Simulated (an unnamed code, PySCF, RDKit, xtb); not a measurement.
# BNHClOF: a search for the lowest isomer, part 2 of 2

Only the formula BNHClOF is given (odd number of electrons). Aim: find the structure of lowest free energy at 298.15 K, then its properties.

xtb, the unnamed code and PySCF; isolated molecules. Earlier steps stand in the parts before.

**11. c509c at CCSD(T)/def2-SVP**

Input file input.yaml:

```yaml
crystal:
  periodic: [false, false, false]
  atoms:
    - {symbol: B, position_ang: [0.434867, 2.711178, 0.957706]}
    - {symbol: Cl, position_ang: [1.452872, 3.538510, 2.092952]}
    - {symbol: F, position_ang: [0.877562, 2.360411, -0.240681]}
    - {symbol: N, position_ang: [-0.926889, 2.369323, 1.260497]}
    - {symbol: O, position_ang: [-1.514740, 2.629017, 2.360997]}
    - {symbol: H, position_ang: [-1.487650, 1.879306, 0.553617]}
basis:
  gaussian: {orbitals: def2-SVP}
magnetization: {spin_polarized: true, initial_magnetization: 1}
correlation: {method: ccsd_t, frozen_orbitals: {F: 1, "N": 1, O: 1, Cl: 5, H: 0, B: 1}}
scf: {omitted_lower_state_checks: [cluster_reference]}
```

Run with:

```bash
dft run input.yaml --threads 1 --pin off --max-ram 2610MiB --events-out events.jsonl --progress --plain --runs-dir runs
```

Standard output (excerpt; [...] marks lines left out):

```text
Warning: RAYON_NUM_THREADS=1 ignored (pool sized by the plan → 1); use --threads N
Functional definition: HF
  name "HF"
[...]
752 factors; integrals over basis functions are off by at most 9.7e-4 eV
[...]
mean field -19408.33442049 eV, -713.2431345113 hartree, gradient 2.6e-6 eV, S^2 0.758945; 2 other end points of the search recorded, 0 dependent functions left out
9 core orbitals not correlated: weight in the atoms' cores, before any rotation towards them, 1.000 or more for the frozen orbitals, at most 0.000 for the correlated occupied ones
reference -19408.33442049 eV, -713.2431345113 hartree; 15, 14 occupied and 55, 56 virtual orbitals, 752 factors
second order -19.27330541 eV of doubles, -0.00000000 eV of singles
cycle   1  -19.62003812 eV  change   -3.5e-1 eV  update   1.0e-1
[...]
cycle  10  -20.22081471 eV  change    2.1e-5 eV  update   2.8e-5
perturbative correction -0.48816756 eV, -0.0179398270 hartree
Total energy: -19429.04340276 eV, -714.0041755728 hartree
Checks for a lower state left out: cluster_reference
```

Wall time 42 s (1 thread of AMD EPYC (Zen 3), shared host); peak memory 0.48 GiB.

**12. The ranking**

Energies in kcal/mol from c509a; G adds the thermal terms to the CCSD(T)/def2-SVP + MP2/def2-TZVPP - MP2/def2-SVP energy. The columns left of the relaxed level are at the tight-binding geometries.

| label | SMILES | spin | GFN2-xTB | HF/STO-3G | r2SCAN-D4/def2-SVP | PBE0-D3(BJ)/pcseg-1 | HF/def2-SVP | MP2/def2-SVP | CCSD(T)/def2-SVP + MP2/def2-TZVPP - MP2/def2-SVP | G | share at equilibrium | T1 |
| --- | --- | --- | --- | --- | --- | --- | --- | --- | --- | --- | --- | --- |
| c509a | [O]NB(F)Cl | doublet | 0.0 | 0.0 | 0.0 | 0.0 | 0.0 | 0.0 | 0.0 | 0.0 | 61.0 % | 0.021 |
| c509c | [O]NB(F)Cl | doublet | -1.3 | 2.4 | 0.6 | 0.4 | 0.4 | 0.3 | 0.4 | 0.3 | 35.8 % | 0.021 |
| c886a | [NH]OB(F)Cl | doublet | 2.8 | 0.9 | 8.0 | 7.5 | 3.0 | 2.3 | 2.8 | 1.7 | 3.2 % | 0.017 |

Lowest found: c509a, `[O]NB(F)Cl`, a doublet of point group Cs. Bond lengths: B1–Cl2 1.752 Å, B1–F3 1.311 Å, B1–N4 1.435 Å, N4–O5 1.276 Å, N4–H6 1.025 Å. Angles: Cl2–B1–F3 121.4°, Cl2–B1–N4 118.4°, F3–B1–N4 120.2°, B1–N4–O5 122.7°, B1–N4–H6 120.9°, O5–N4–H6 116.3°.

```xyz
6

B    -0.8052    1.1447    0.8286
Cl   -0.6322    2.7461    1.5170
F    -1.3519    0.1653    1.5076
N    -0.3322    0.9214   -0.5075
O    -0.4169   -0.2118   -1.0889
H     0.0970    1.6793   -1.0483
```

**13. Density, orbitals and dipole (PBE0/def2-TZVPD)**

Input file input.yaml:

```yaml
crystal:
  periodic: [false, false, false]
  atoms:
    - {symbol: B, position_ang: [-0.805218, 1.144665, 0.828635]}
    - {symbol: Cl, position_ang: [-0.632193, 2.746104, 1.517021]}
    - {symbol: F, position_ang: [-1.351928, 0.165252, 1.507583]}
    - {symbol: "N", position_ang: [-0.332236, 0.921445, -0.507514]}
    - {symbol: O, position_ang: [-0.416914, -0.211766, -1.088889]}
    - {symbol: H, position_ang: [0.097033, 1.679343, -1.048319]}
basis:
  gaussian:
    orbitals: def2-TZVPD
magnetization:
  spin_polarized: true
  initial_magnetization: 1
hamiltonian:
  xc: {name: PBE0}
output: {forces: true, orbitals: {seedname: orbitals}}
```

Run with:

```bash
dft run input.yaml --threads 1 --pin off --max-ram 2610MiB --events-out events.jsonl --progress --plain --runs-dir runs
```

Standard output (excerpt; [...] marks lines left out):

```text
Warning: RAYON_NUM_THREADS=1 ignored (pool sized by the plan → 1); use --threads N
[... 2 set-up lines as earlier in the session ...]
[...]
1084 factors; their error is unknown
[...]
mean field -19462.44780304 eV, -715.2317646407 hartree, gradient 3.0e-5 eV, S^2 0.754206; 0 other end points of the search recorded, 0 dependent functions left out
[...]
reference -19462.44785432 eV, -715.2317665253 hartree; 24, 23 occupied and 185, 186 virtual orbitals, 1084 factors
Total energy: -19462.44785432 eV, -715.2317665253 hartree
Atom 0 at    -0.805218     1.144665     0.828635 Å, force    -0.066916     0.001108     0.167669 eV/Å
Atom 1 at    -0.632193     2.746104     1.517021 Å, force    -0.008714    -0.098412    -0.047053 eV/Å
Atom 2 at    -1.351928     0.165252     1.507583 Å, force     0.056540     0.113612    -0.061618 eV/Å
Atom 3 at    -0.332236     0.921445    -0.507514 Å, force     0.079605    -0.071545    -0.248560 eV/Å
Atom 4 at    -0.416914    -0.211766    -1.088889 Å, force     0.033379     0.232398     0.079296 eV/Å
Atom 5 at     0.097033     1.679343    -1.048319 Å, force    -0.093894    -0.177161     0.110267 eV/Å
Dipole moment:     0.148137     0.425255    -0.072121 e Å
```

It took 31 s on 1 thread of AMD EPYC (Zen 3), shared host; peak memory 0.56 GiB.

**14. Frequencies after a tight-binding relaxation (GFN2-xTB)**

Input file start.xyz:

```xyz
6
c509a
B     -0.805218     1.144665     0.828635
Cl    -0.632193     2.746104     1.517021
F     -1.351928     0.165252     1.507583
N     -0.332236     0.921445    -0.507514
O     -0.416914    -0.211766    -1.088889
H      0.097033     1.679343    -1.048319
```

Run with:

```bash
xtb start.xyz --gfn 2 --ohess tight --uhf 1
```

Standard output (excerpt; [...] marks lines left out):

```text
* xtb version 6.7.1
[...]
          :  # basis functions                  27          :
[...]
          :  # electrons                        29          :
[...]
          :  Hamiltonian                  GFN2-xTB          :
[...]
          :  net charge                          0          :
          :  unpaired electrons                  1          :
[...]
   *** convergence criteria satisfied after 14 iterations ***
[...]
   *** GEOMETRY OPTIMIZATION CONVERGED AFTER 6 ITERATIONS ***
[...]
   *** convergence criteria satisfied after 3 iterations ***
[...]
         ::                     SUMMARY                     ::
         :::::::::::::::::::::::::::::::::::::::::::::::::::::
         :: total energy             -18.002144425605 Eh    ::
         :: gradient norm              0.000194934930 Eh/a0 ::
         :: HOMO-LUMO gap              4.397516640026 eV    ::
         ::.................................................::
         :: SCC energy               -18.067473050760 Eh    ::
         :: -> isotropic ES            0.066318979622 Eh    ::
         :: -> anisotropic ES          0.001490987001 Eh    ::
         :: -> anisotropic XC         -0.004602092673 Eh    ::
         :: -> dispersion             -0.002904470686 Eh    ::
         :: repulsion energy           0.065328625155 Eh    ::
         :: add. restraining           0.000000000000 Eh    ::
         :: total charge              -0.000000000000 e     ::
         :::::::::::::::::::::::::::::::::::::::::::::::::::::
[...]
        15        1.0000           -0.4026981             -10.9580 (HOMO)
        16                         -0.2410925              -6.5605 (LUMO)
[...]
     #   Z          covCN         q      C6AA      α(0)
     1   5 B        2.386     0.471    19.561     8.237
     2  17 Cl       0.850    -0.180   104.730    15.656
     3   9 F        0.732    -0.216    11.410     3.989
     4   7 N        2.638     0.034    20.666     6.752
     5   8 O        0.923    -0.303    19.805     5.968
     6   1 H        0.859     0.194     1.139     1.672
[...]
          | TOTAL ENERGY              -18.002144425607 Eh   |
          | TOTAL ENTHALPY            -17.970720955200 Eh   |
          | TOTAL FREE ENERGY         -18.006354777418 Eh   |
          | GRADIENT NORM               0.000194867164 Eh/α |
[...]
```

**15. Electronic excitations (TD-CAM-B3LYP/def2-SVPD)**

start.xyz: that of step 14 with these lines changed.

```diff
@@ -1,3 +1,3 @@
 6
-c509a
+
 B     -0.805218     1.144665     0.828635
```

Input file job.py:

```python
from pyscf import gto, dft, tdscf

system = gto.M(
    atom='start.xyz',
    max_memory=1860,
    charge=0,
    spin=1,
    verbose=3,
    basis='def2-svpd',
)

mf = dft.UKS(system)
mf.xc = 'cam-b3lyp'
mf = mf.density_fit(auxbasis='def2-universal-jkfit')
mf.grids.level = 2
mf.max_cycle = 100
mf.kernel()
if not mf.converged:
    mf = mf.newton().run(mf.mo_coeff, mf.mo_occ)

energy = mf.e_tot
print(f'total energy: {energy:.8f} hartree')

td = tdscf.TDA(mf)
td.nstates = 5
td.kernel()
td.analyze()
roots = td.e * 27.211386
osc = td.oscillator_strength()
print('state   eV      nm      f')
for i, (w, f) in enumerate(zip(roots, osc), 1):
    print('%3d %9.4f %8.1f %9.5f' % (i, w, 1239.842 / w, f))
```

Run with:

```bash
OMP_NUM_THREADS=1 python job.py
```

Standard output:

```text
WARN: HOMO -0.23196420990132 >= LUMO -0.23196420990132

converged SCF energy = -715.143668317351  <S^2> = 0.75411216  2S+1 = 2.0041079
total energy: -715.14366832 hartree
Excitation energies (eV)
[1.78615944 5.9568486  6.08814731 6.4740752  6.48027446]

** Excitation energies and oscillator strengths **
state   eV      nm      f
  1    1.7862    694.1   0.00000
  2    5.9568    208.1   0.00054
  3    6.0881    203.6   0.07761
  4    6.4741    191.5   0.21484
  5    6.4803    191.3   0.00037
```

The roots found:

| excited state | energy (eV) | strength |
| --- | --- | --- |
| 1 | 1.786 | 0.0000 |
| 2 | 5.957 | 0.0005 |
| 3 | 6.088 | 0.0776 |
| 4 | 6.474 | 0.2148 |
| 5 | 6.480 | 0.0004 |

**16. The cation at the same geometry (PBE0/def2-TZVPD)**

input.yaml: that of step 13 with these lines changed.

```diff
@@ -10,9 +10,4 @@
 basis:
-  gaussian:
-    orbitals: def2-TZVPD
-magnetization:
-  spin_polarized: true
-  initial_magnetization: 1
-hamiltonian:
-  xc: {name: PBE0}
-output: {forces: true, orbitals: {seedname: orbitals}}
+  gaussian: {orbitals: def2-TZVPD}
+total_charge: 1
+hamiltonian: {xc: pbe0}
```

Run with:

```bash
dft run input.yaml --threads 1 --pin off --max-ram 2610MiB --events-out events.jsonl --progress --plain --runs-dir runs
```

Standard output:

```text
Warning: RAYON_NUM_THREADS=1 ignored (pool sized by the plan → 1); use --threads N
[... 2 set-up lines as earlier in the session ...]
  parameter a = 0.25
  parameter kappa = 0.804
  parameter beta = 0.06672455060314922
  exchange = (1 - a)*pbe_x(kappa = kappa, mu = beta*pi^2/3) + a*exact_x
  correlation = pbe_c(beta = beta)
1084 factors; their error is unknown
mean field evaluation 1: about -19440.7930 eV, gradient 7.7e1 eV
mean field evaluation 2: about -19416.2655 eV, gradient 1.4e2 eV
mean field evaluation 4: about -19451.0760 eV, gradient 2.4e1 eV
mean field evaluation 8: about -19452.0627 eV, gradient 1.8e-1 eV
mean field evaluation 16: about -19452.1107 eV, gradient 2.1e-4 eV
mean field -19452.11071783 eV, -714.8518837659 hartree, gradient 6.4e-5 eV, S^2 0.000000; 0 other end points of the search recorded, 0 dependent functions left out
reference -19452.11075869 eV, -714.8518852675 hartree; 23, 23 occupied and 186, 186 virtual orbitals, 1084 factors
Total energy: -19452.11075869 eV, -714.8518852675 hartree
```

Wall time 15 s (1 thread of AMD EPYC (Zen 3), shared host); peak memory 0.51 GiB.

Difference from the parent: 10.34 eV. Only this spin of the product was run; a higher spin can lie lower.

**17. The anion at the same geometry (PBE0/def2-TZVPD)**

input.yaml: that of step 16 with these lines changed.

```diff
@@ -11,3 +11,4 @@
   gaussian: {orbitals: def2-TZVPD}
-total_charge: 1
-hamiltonian: {xc: pbe0}
+total_charge: -1
+hamiltonian: {xc: {name: PBE0}}
+scf: {lower_state_search: "off"}
```

Run with:

```bash
dft run input.yaml --threads 1 --pin off --max-ram 2610MiB --events-out events.jsonl --progress --plain --runs-dir runs
```

Standard output (excerpt; [...] marks lines left out):

```text
Warning: RAYON_NUM_THREADS=1 ignored (pool sized by the plan → 1); use --threads N
[... 2 set-up lines as earlier in the session ...]
[...]
1084 factors; their error is unknown
[...]
mean field -19463.59184945 eV, -715.2738075707 hartree, gradient 5.9e-6 eV, S^2 0.000000; 0 other end points of the search recorded, 0 dependent functions left out
reference -19463.59189342 eV, -715.2738091869 hartree; 24, 24 occupied and 185, 185 virtual orbitals, 1084 factors
Total energy: -19463.59189342 eV, -715.2738091869 hartree
Checks for a lower state left out: stability, starts, cluster_reference, orbital_swaps, neighbouring_geometries, increment
```

Wall time 11 s (1 thread of AMD EPYC (Zen 3), shared host); peak memory 0.51 GiB.

Parent less the species with the added electron: 1.14 eV.

**18. The quartet at the same geometry (PBE0/def2-TZVPD)**

input.yaml: that of step 17 with these lines changed.

```diff
@@ -10,5 +10,8 @@
 basis:
-  gaussian: {orbitals: def2-TZVPD}
-total_charge: -1
-hamiltonian: {xc: {name: PBE0}}
-scf: {lower_state_search: "off"}
+  gaussian:
+    orbitals: def2-TZVPD
+hamiltonian:
+  xc: {name: PBE0}
+magnetization:
+  spin_polarized: true
+  initial_magnetization: 3
```

Run with:

```bash
dft run input.yaml --threads 1 --pin off --max-ram 2610MiB --events-out events.jsonl --progress --plain --runs-dir runs
```

Standard output (excerpt; [...] marks lines left out):

```text
Warning: RAYON_NUM_THREADS=1 ignored (pool sized by the plan → 1); use --threads N
[... 7 set-up lines as earlier in the session ...]
1084 factors; their error is unknown
mean field evaluation 1: about -19449.2901 eV, gradient 3.6e1 eV
mean field evaluation 2: about -19430.5574 eV, gradient 7.1e1 eV
mean field evaluation 4: about -19453.6904 eV, gradient 2.1e1 eV
mean field evaluation 8: about -19455.6554 eV, gradient 1.1e0 eV
mean field evaluation 16: about -19455.7258 eV, gradient 8.1e-3 eV
mean field evaluation 32: about -19455.7720 eV, gradient 1.6e-2 eV
mean field evaluation 64: about -19455.6921 eV, gradient 3.0e0 eV
mean field -19455.77200763 eV, -714.9864336844 hartree, gradient 1.3e-5 eV, S^2 3.759661; 7 other end points of the search recorded, 0 dependent functions left out
reference -19455.77205620 eV, -714.9864354694 hartree; 25, 22 occupied and 184, 187 virtual orbitals, 1084 factors
Total energy: -19455.77205620 eV, -714.9864354694 hartree
```

Run time: 1.9 min. Hardware: 1 thread of AMD EPYC (Zen 3), shared host; peak memory 0.58 GiB.

It lies 6.68 eV above the doublet.

**19. Stability of the SCF solution (PBE0/def2-SVP)**

Input file calc.py:

```python
from pyscf import gto, dft

mol = gto.Mole()
mol.atom = [
    ('B', (-0.805218, 1.144665, 0.828635)),
    ('Cl', (-0.632193, 2.746104, 1.517021)),
    ('F', (-1.351928, 0.165252, 1.507583)),
    ('N', (-0.332236, 0.921445, -0.507514)),
    ('O', (-0.416914, -0.211766, -1.088889)),
    ('H', (0.097033, 1.679343, -1.048319)),
]
mol.basis = 'def2-svp'
mol.spin = 1
mol.verbose = 3
mol.max_memory = 1860
mol.build()

myscf = dft.UKS(mol, xc='pbe0')
myscf = myscf.density_fit(auxbasis='def2-universal-jkfit')
myscf.max_cycle = 100
myscf.grids.level = 3
myscf.kernel()
if not myscf.converged:
    myscf = myscf.newton().run(myscf.mo_coeff, myscf.mo_occ)

e_tot = myscf.e_tot
print('Final energy', e_tot)
mo_i, mo_e, stable_i, stable_e = myscf.stability(internal=True, external=True, return_status=True)
print('stable: internal', stable_i, 'external', stable_e)
```

Run with:

```bash
OMP_NUM_THREADS=1 python calc.py
```

Standard output:

```text
WARN: HOMO -0.236658168890989 >= LUMO -0.236658168890989

converged SCF energy = -714.770995748865  <S^2> = 0.75272523  2S+1 = 2.0027234
Final energy -714.7709957488653
<class 'pyscf.df.df_jk.DFUKS'> wavefunction is stable in the internal stability analysis
<class 'pyscf.df.df_jk.DFUKS'> wavefunction is stable in the real -> complex stability analysis
<class 'pyscf.df.df_jk.DFUKS'> wavefunction has an UHF/UKS -> GHF/GKS instability
stable: internal True external False
```

The stability test raises a flag; for an open shell a flag towards a general spinor solution can be the free rotation of the spin.

**20. What came out**

This closing draws on all 2 parts.

| quantity | value |
| --- | --- |
| lowest structure found | [O]NB(F)Cl, doublet, Cs |
| next finalist | [O]NB(F)Cl, doublet, 0.3 kcal/mol higher in G |
| share at equilibrium, among the finalists | 61.0 % |
| funnel | 20 starts, 14 minima at GFN2-xTB, 8 screening runs, 5 relaxed, 3 ranked |
| harmonic wavenumbers, lowest and highest (PBE0-D3(BJ)/pcseg-1) | 176 and 3439 cm⁻¹ |
| rotational constants, same geometry | 0.2737, 0.08469, 0.06468 cm⁻¹ |
| dipole moment (PBE0/def2-TZVPD) | 2.19 D |
| HOMO energy (highest over α and β) (PBE0/def2-TZVPD) | -7.78 eV |
| LUMO energy (lowest over α and β) (PBE0/def2-TZVPD) | -3.26 eV |
| lowest excitation (TD-CAM-B3LYP/def2-SVPD) | 1.79 eV (f = 0.000) |
| strongest of the states computed, same level | 6.47 eV (f = 0.215) |
| vertical ionisation energy (to the singlet cation) | 10.34 eV |
| vertical electron affinity | 1.14 eV |
| vertical quartet less doublet | +6.68 eV |

The lowest structure found is `[O]NB(F)Cl`. The next finalist is drawn with the same bonds. At 0.3 kcal/mol the two aren't resolved. GFN2-xTB, HF/STO-3G, r2SCAN-D4/def2-SVP, PBE0-D3(BJ)/pcseg-1, HF/def2-SVP and MP2/def2-SVP already put its bonding pattern lowest among the structures in one piece. The stability test raises a flag; for an open shell a flag towards a general spinor solution can be the free rotation of the spin. The search is not exhaustive (a finite list of starts, one conformer a finalist), so a lower isomer can't be ruled out. Patterns outside the rules of the enumeration were met only by chance.
